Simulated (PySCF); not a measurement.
# CrAs4H12 (+2): ligand-field states, spin distribution

Aim: compute the ligand-field states, spin distribution of CrAs4H12 (+2).

Computed with PySCF 2.14.0 and routines of our own; the level stands in each step. Atoms count from 0.

### Step 1. The starting structure

17 atoms, charge 2, states of the metal's open shell are computed; geometry from: model geometry, bond lengths from ionic radii.

### Step 2. Ligand-field states: state-averaged CASSCF

What the job is given:

```
{"job": {"kind": "lf", "basis": {"metal": "x2c-TZVPall", "ligand": "x2c-SVPall"}, "nevpt": true}, "charge": 2, "metal": "Cr", "open_shell": "d4"}
Cr     0.000000     0.000000     0.000000
As     1.426055     1.426055     1.426056
H      1.328089     1.328089     2.929686
H      2.929686     1.328089     1.328090
H      1.328089     2.929686     1.328090
As    -1.426055    -1.426055     1.426056
H     -1.328089    -1.328089     2.929686
H     -2.929686    -1.328089     1.328090
H     -1.328089    -2.929686     1.328090
As    -1.426055     1.426055    -1.426056
H     -1.328089     1.328089    -2.929686
H     -2.929686     1.328089    -1.328090
H     -1.328089     2.929686    -1.328090
As     1.426055    -1.426055    -1.426056
H      1.328089    -1.328089    -2.929686
H      2.929686    -1.328089    -1.328090
H      1.328089    -2.929686    -1.328090
```

With the program's defaults for keys left out, this is: state-averaged CASSCF of the metal d shell, SC-NEVPT2 on the averaged canonical orbitals, state-interaction spin-orbit coupling.

Started as:

```sh
$ OMP_NUM_THREADS=1 python lf_run.py task.json out
```

This one command runs all jobs of the session in turn.

The log of the run:

```text
basis functions 236, electrons 166, active (4e, 5o)
stage 1: DIIS on the effective Fock matrix, level shift 0.30
cycle   1  E = -10087.4205421365  dE = -1.009e+04  max|g| = 1.687e+00
cycle   2  E = -10085.4136125237  dE =  2.007e+00  max|g| = 2.354e+00
cycle   3  E = -10088.7025674206  dE = -3.289e+00  max|g| = 1.350e+00
cycle   4  E = -10090.0854462544  dE = -1.383e+00  max|g| = 5.448e-01
cycle   5  E = -10090.3965679585  dE = -3.111e-01  max|g| = 1.906e-01
cycle   6  E = -10090.4309872402  dE = -3.442e-02  max|g| = 1.127e-01
cycle   7  E = -10090.4429672336  dE = -1.198e-02  max|g| = 4.934e-02
cycle   8  E = -10090.4449676012  dE = -2.000e-03  max|g| = 1.584e-02
cycle   9  E = -10090.4455083801  dE = -5.408e-04  max|g| = 9.714e-03
cycle  10  E = -10090.4457465813  dE = -2.382e-04  max|g| = 7.468e-03
cycle  11  E = -10090.4457770466  dE = -3.047e-05  max|g| = 5.968e-03
cycle  12  E = -10090.4458245032  dE = -4.746e-05  max|g| = 4.432e-03
cycle  13  E = -10090.4458379785  dE = -1.348e-05  max|g| = 3.999e-03
cycle  14  E = -10090.4458473861  dE = -9.408e-06  max|g| = 3.282e-03
cycle  15  E = -10090.4458518526  dE = -4.466e-06  max|g| = 3.019e-03
cycle  16  E = -10090.4458558759  dE = -4.023e-06  max|g| = 2.596e-03
cycle  17  E = -10090.4458561427  dE = -2.668e-07  max|g| = 2.582e-03
cycle  18  E = -10090.4458561323  dE =  1.044e-08  max|g| = 2.602e-03
cycle  19  E = -10090.4458567357  dE = -6.034e-07  max|g| = 2.513e-03
cycle  20  E = -10090.4458587221  dE = -1.986e-06  max|g| = 2.215e-03
cycle  21  E = -10090.4458603260  dE = -1.604e-06  max|g| = 1.871e-03
cycle  22  E = -10090.4458598006  dE =  5.254e-07  max|g| = 2.035e-03
cycle  23  E = -10090.4458596750  dE =  1.255e-07  max|g| = 2.104e-03
cycle  24  E = -10090.4458610667  dE = -1.392e-06  max|g| = 1.868e-03
cycle  25  E = -10090.4458618540  dE = -7.872e-07  max|g| = 1.886e-03
cycle  26  E = -10090.4458618755  dE = -2.151e-08  max|g| = 1.879e-03
stage 2: quasi-Newton rotations from the point of smallest gradient
cycle  28  E = -10090.4458641838  dE = -3.117e-06  max|g| = 1.622e-03
cycle  29  E = -10090.4458660703  dE = -1.886e-06  max|g| = 3.051e-04
cycle  30  E = -10090.4458661578  dE = -8.751e-08  max|g| = 4.383e-05
cycle  31  E = -10090.4458661665  dE = -8.680e-09  max|g| = 7.540e-06
converged average energy = -10090.4458661665

 mult deg   label        CASSCF/cm-1   NEVPT2/cm-1
   5   3   5T2                 0.0           0.0
   5   2   5E               4712.9        5617.1
   3   3   3T1             14964.8       12545.0
   1   1   1A1             19553.7       14860.8
   3   3   3T2             16637.5       14923.1
   3   3   3T1             18376.4       16906.4
   3   3   3T2             20280.4       17654.6
   3   2   3E              19426.8       18171.4
   3   3   3T1             21100.0       19264.7
   1   3   1T1             22592.4       19487.7
   3   3   3T2             22967.4       21276.5
   3   3   3T1             22891.1       21730.1
   3   1   3A2             23883.0       22099.1
   3   2   3E              23929.6       22595.9
   1   3   1T2             25478.4       23765.9
   1   2   1E              26788.4       24037.4
   3   3   3T2             28589.7       24356.2
   1   1   1A1             27522.6       24654.4
   3   1   3A1             26661.9       25051.7
   3   3   3T1             27135.8       26316.0
   1   3   1T1             29576.4       27234.8
   1   3   1T2             29078.5       27511.8
   1   1   1A2             29215.9       28049.7
   3   2   3E              31896.0       28379.4
   1   3   1T2             32711.8       30060.3
   1   3   1T2             34162.4       30371.3
   1   2   1E              31921.9       30802.0
   1   1   1A1             36374.6       32324.7
   1   2   1E              37464.8       34196.4
   1   1   1A2             39750.7       34703.6
   1   3   1T1             41319.6       36364.1
   1   3   1T2             41610.1       37110.7
   3   1   3A2             46525.3       39283.1
   3   3   3T1             47568.4       40014.1
   3   3   3T2             47891.3       41057.2
   3   3   3T1             49491.6       42763.4
   1   3   1T2             52452.2       44868.8
   1   2   1E              54543.1       47933.9
   1   3   1T1             55043.9       48343.6
   1   1   1A1             56351.2       49802.8
   1   2   1E              70204.6       57301.2
   1   3   1T2             73107.2       61188.3
   1   1   1A1             92955.1       76160.3

spin-orbit levels / cm-1
      0.00  x1  5T2 1.00
      9.71  x3  5T2 1.00
     18.03  x3  5T2 1.00
    152.03  x1  5T2 1.00
    152.04  x1  5T2 1.00
    157.18  x3  5T2 1.00
    251.41  x3  5T2 1.00
   5730.71  x1  5E 1.00
   5732.26  x3  5E 1.00
   5733.81  x2  5E 1.00
   5735.19  x3  5E 1.00
   5736.58  x1  5E 1.00
  12421.91  x1  3T1 0.97
  12587.24  x3  3T1 1.00
  12722.75  x2  3T1 1.00
  12732.57  x3  3T1 1.00
  15000.10  x3  3T2 0.99
  15023.16  x2  3T2 1.00
  15044.98  x1  1A1 0.97
  15050.60  x3  3T2 1.00
  15061.91  x1  3T2 1.00
  16971.24  x3  3T1 0.97
  16976.63  x2  3T1 0.95 3T2 0.05
  16993.90  x3  3T1 0.96 3T2 0.04
  17033.26  x1  3T1 1.00
  17524.03  x1  3T2 1.00
  17652.19  x3  3T2 0.95 3T1 0.04
  17871.89  x3  3T2 0.88 3E 0.09
```

Wall time 70 s (1 thread of Intel Xeon Platinum 8488C, shared host); peak memory 0.71 GiB.

From this job:

```
             quantity     value
spin-orbit constant ζ  209 cm⁻¹
```

Powder susceptibility:

```csv
T (K),χT (cm³ K/mol),μ(eff)
2,0.499,2.00
5,1.127,3.00
10,1.556,3.53
20,1.761,3.75
30,1.850,3.85
50,1.987,3.99
75,2.139,4.13
100,2.271,4.26
150,2.472,4.45
200,2.608,4.57
250,2.702,4.65
300,2.771,4.71
```

Orbitals, density, ELF and potential are computed afterwards from the orbital file.

The spin density lies nearest to Cr0 95 %.

### Step 3. Spin distribution: unrestricted DFT, spin states

The job, as its differences from that of step 2:

```diff
@@ -1,2 +1,2 @@
-{"job": {"kind": "lf", "basis": {"metal": "x2c-TZVPall", "ligand": "x2c-SVPall"}, "nevpt": true}, "charge": 2, "metal": "Cr", "open_shell": "d4"}
+{"job": {"kind": "spin", "xc": "PBE0"}, "charge": 2, "metal": "Cr", "open_shell": "d4"}
 Cr     0.000000     0.000000     0.000000
```

Method: unrestricted DFT energies of the spin multiplicities at one geometry, beside CASSCF and NEVPT2 of the metal shell.

The log of the run:

```text
multiplicity 5
final grid: 130016 points
cycle   1  E = -10097.6255908422  dE = -5.166e-02  |g| = 2.170e-01  |ddm| = 6.076e-01
cycle   2  E = -10097.5912705851  dE =  3.432e-02  |g| = 3.646e-01  |ddm| = 3.989e-01
cycle   3  E = -10097.6353910203  dE = -4.412e-02  |g| = 1.149e-01  |ddm| = 3.094e-01
cycle   4  E = -10097.6395016942  dE = -4.111e-03  |g| = 8.543e-03  |ddm| = 6.308e-02
cycle   5  E = -10097.6395857407  dE = -8.405e-05  |g| = 2.694e-03  |ddm| = 1.958e-02
cycle   6  E = -10097.6396040316  dE = -1.829e-05  |g| = 1.418e-03  |ddm| = 9.636e-03
cycle   7  E = -10097.6396072163  dE = -3.185e-06  |g| = 9.824e-04  |ddm| = 4.567e-03
cycle   8  E = -10097.6396081276  dE = -9.113e-07  |g| = 1.201e-04  |ddm| = 1.892e-03
converged SCF energy = -10097.6396081276
multiplicity 1
final grid: 130016 points
cycle   1  E = -10097.5618089587  dE = -6.799e-02  |g| = 1.731e-01  |ddm| = 6.002e-01
cycle   2  E = -10097.5652251572  dE = -3.416e-03  |g| = 1.345e-01  |ddm| = 2.096e-01
cycle   3  E = -10097.5675976996  dE = -2.373e-03  |g| = 6.942e-02  |ddm| = 1.093e-01
cycle   4  E = -10097.5693833246  dE = -1.786e-03  |g| = 6.791e-03  |ddm| = 4.183e-02
cycle   5  E = -10097.5694211438  dE = -3.782e-05  |g| = 3.088e-03  |ddm| = 1.559e-02
cycle   6  E = -10097.5694286978  dE = -7.554e-06  |g| = 4.364e-04  |ddm| = 4.840e-03
cycle   7  E = -10097.5694287889  dE = -9.107e-08  |g| = 2.628e-04  |ddm| = 7.395e-04
converged SCF energy = -10097.5694287889
```

It took 1.7 min on 1 thread of Intel Xeon Platinum 8488C, shared host; peak memory 1.1 GiB.

### Step 4. Ligand-field states: state-averaged CASSCF (shift 1.0)

The job, as its differences from that of step 3:

```diff
@@ -1,2 +1,2 @@
-{"job": {"kind": "spin", "xc": "PBE0"}, "charge": 2, "metal": "Cr", "open_shell": "d4"}
+{"job": {"kind": "lf", "basis": {"metal": "x2c-TZVPall", "ligand": "x2c-SVPall"}, "nevpt": true, "shift": 1.0}, "charge": 2, "metal": "Cr", "open_shell": "d4"}
 Cr     0.000000     0.000000     0.000000
```

With the program's defaults for keys left out, this is: state-averaged CASSCF of the metal d shell, SC-NEVPT2 on the averaged canonical orbitals, state-interaction spin-orbit coupling.

The log of the run:

```text
basis functions 236, electrons 166, active (4e, 5o)
stage 1: DIIS on the effective Fock matrix, level shift 1.00
cycle   1  E = -10087.4205421365  dE = -1.009e+04  max|g| = 1.687e+00
cycle   2  E = -10089.5856169000  dE = -2.165e+00  max|g| = 1.240e+00
cycle   3  E = -10090.1356123329  dE = -5.500e-01  max|g| = 2.827e-01
cycle   4  E = -10090.2964623406  dE = -1.609e-01  max|g| = 2.017e-01
cycle   5  E = -10090.3557793537  dE = -5.932e-02  max|g| = 1.755e-01
cycle   6  E = -10090.3928201880  dE = -3.704e-02  max|g| = 1.376e-01
cycle   7  E = -10090.4119371938  dE = -1.912e-02  max|g| = 1.092e-01
cycle   8  E = -10090.4174680721  dE = -5.531e-03  max|g| = 1.081e-01
cycle   9  E = -10090.4222154451  dE = -4.747e-03  max|g| = 1.032e-01
cycle  10  E = -10090.4260801146  dE = -3.865e-03  max|g| = 9.522e-02
cycle  11  E = -10090.4299551908  dE = -3.875e-03  max|g| = 8.641e-02
cycle  12  E = -10090.4304781383  dE = -5.229e-04  max|g| = 8.862e-02
cycle  13  E = -10090.4308903168  dE = -4.122e-04  max|g| = 8.859e-02
cycle  14  E = -10090.4310364485  dE = -1.461e-04  max|g| = 8.895e-02
cycle  15  E = -10090.4309422378  dE =  9.421e-05  max|g| = 8.979e-02
cycle  16  E = -10090.4307881096  dE =  1.541e-04  max|g| = 9.063e-02
cycle  17  E = -10090.4307286511  dE =  5.946e-05  max|g| = 9.115e-02
cycle  18  E = -10090.4309584739  dE = -2.298e-04  max|g| = 9.067e-02
cycle  19  E = -10090.4316479649  dE = -6.895e-04  max|g| = 8.846e-02
cycle  20  E = -10090.4328355986  dE = -1.188e-03  max|g| = 8.477e-02
cycle  21  E = -10090.4346823789  dE = -1.847e-03  max|g| = 7.658e-02
stage 2: quasi-Newton rotations from the point of smallest gradient
cycle  23  E = -10090.4442756880  dE = -9.593e-03  max|g| = 2.823e-02
cycle  24  E = -10090.4456167409  dE = -1.341e-03  max|g| = 2.440e-02
cycle  25  E = -10090.4458568289  dE = -2.401e-04  max|g| = 1.344e-03
cycle  26  E = -10090.4458655435  dE = -8.715e-06  max|g| = 3.544e-04
cycle  27  E = -10090.4458661395  dE = -5.961e-07  max|g| = 8.991e-05
cycle  28  E = -10090.4458661637  dE = -2.412e-08  max|g| = 5.074e-05
cycle  29  E = -10090.4458661666  dE = -2.949e-09  max|g| = 5.886e-06
converged average energy = -10090.4458661666

 mult deg   label        CASSCF/cm-1   NEVPT2/cm-1
   5   3   5T2                 0.0           0.0
   5   2   5E               4712.9        5617.1
   3   3   3T1             14964.7       12545.0
   1   1   1A1             19553.6       14860.8
   3   3   3T2             16637.4       14923.1
   3   3   3T1             18376.4       16906.4
   3   3   3T2             20280.3       17654.5
   3   2   3E              19426.7       18171.4
   3   3   3T1             21099.9       19264.7
   1   3   1T1             22592.3       19487.7
   3   3   3T2             22967.3       21276.5
   3   3   3T1             22890.9       21730.0
   3   1   3A2             23882.9       22099.0
   3   2   3E              23929.5       22595.8
   1   3   1T2             25478.3       23765.9
   1   2   1E              26788.3       24037.3
   3   3   3T2             28589.6       24356.1
   1   1   1A1             27522.4       24654.4
   3   1   3A1             26661.8       25051.6
   3   3   3T1             27135.6       26315.9
   1   3   1T1             29576.3       27234.7
   1   3   1T2             29078.4       27511.7
   1   1   1A2             29215.7       28049.6
   3   2   3E              31895.9       28379.3
   1   3   1T2             32711.6       30060.2
   1   3   1T2             34162.2       30371.2
   1   2   1E              31921.7       30801.9
   1   1   1A1             36374.4       32324.5
   1   2   1E              37464.6       34196.4
   1   1   1A2             39750.5       34703.5
   1   3   1T1             41319.4       36364.1
   1   3   1T2             41609.8       37110.6
   3   1   3A2             46525.0       39283.2
   3   3   3T1             47568.2       40011.4
   3   3   3T2             47891.0       41057.6
   3   3   3T1             49491.3       42763.2
   1   3   1T2             52451.9       44868.8
   1   2   1E              54542.8       47933.8
   1   3   1T1             55043.6       48343.6
   1   1   1A1             56350.9       49802.9
   1   2   1E              70204.3       57301.5
   1   3   1T2             73106.8       61188.1
   1   1   1A1             92954.7       76160.5

spin-orbit levels / cm-1
      0.00  x1  5T2 1.00
      9.71  x3  5T2 1.00
     18.03  x3  5T2 1.00
    152.03  x2  5T2 1.00
    157.18  x3  5T2 1.00
    251.40  x3  5T2 1.00
   5730.73  x1  5E 1.00
   5732.28  x3  5E 1.00
   5733.83  x2  5E 1.00
   5735.22  x3  5E 1.00
   5736.60  x1  5E 1.00
  12421.91  x1  3T1 0.97
  12587.23  x3  3T1 1.00
  12722.75  x2  3T1 1.00
  12732.57  x3  3T1 1.00
  15000.05  x3  3T2 0.99
  15023.11  x2  3T2 1.00
  15044.99  x1  1A1 0.97
  15050.55  x3  3T2 1.00
  15061.87  x1  3T2 1.00
  16971.21  x3  3T1 0.97
  16976.60  x2  3T1 0.95 3T2 0.05
  16993.87  x3  3T1 0.96 3T2 0.04
  17033.24  x1  3T1 1.00
  17523.98  x1  3T2 1.00
  17652.15  x3  3T2 0.95 3T1 0.04
  17871.84  x3  3T2 0.88 3E 0.09
```

Wall time 58 s (1 thread of Intel Xeon Platinum 8488C, shared host); peak memory 0.79 GiB.

In short:

```csv
quantity,value
spin-orbit constant ζ,209 cm⁻¹
```

Powder susceptibility:

```
T (K)  χT (cm³ K/mol)  μ(eff)
    2           0.499    2.00
   20           1.761    3.75
  100           2.271    4.26
  300           2.771    4.71
```

### Step 5. Ligand field across the series

From the NEVPT2 states (cm⁻¹; the spread is that of the fitted one-electron ligand-field levels):

```
step    setting  ground state  next state  orbital spread  Racah B    ζ  μ(eff), 300 K
   2   as given           5T2  5E at 5617            4057      691  209           4.71
   4  shift 1.0           5T2  5E at 5617            4057      691  209           4.71
```

### Step 6. What came out

| quantity | value |
| --- | --- |
| spin-orbit constant ζ (step 2, state-averaged CASSCF) | 209 cm⁻¹ |
| ground multiplicity, μ(eff) at 300 K (step 2, 4 donors at 2.47 Å) | 5, 4.71 μB |
| ground multiplicity, μ(eff) at 300 K (step 4, 4 donors at 2.47 Å) | 5, 4.71 μB |

In step 2, χT goes from 0.50 at 2 K to 2.77 cm³ K/mol at 300 K, as higher levels fill or mix in.
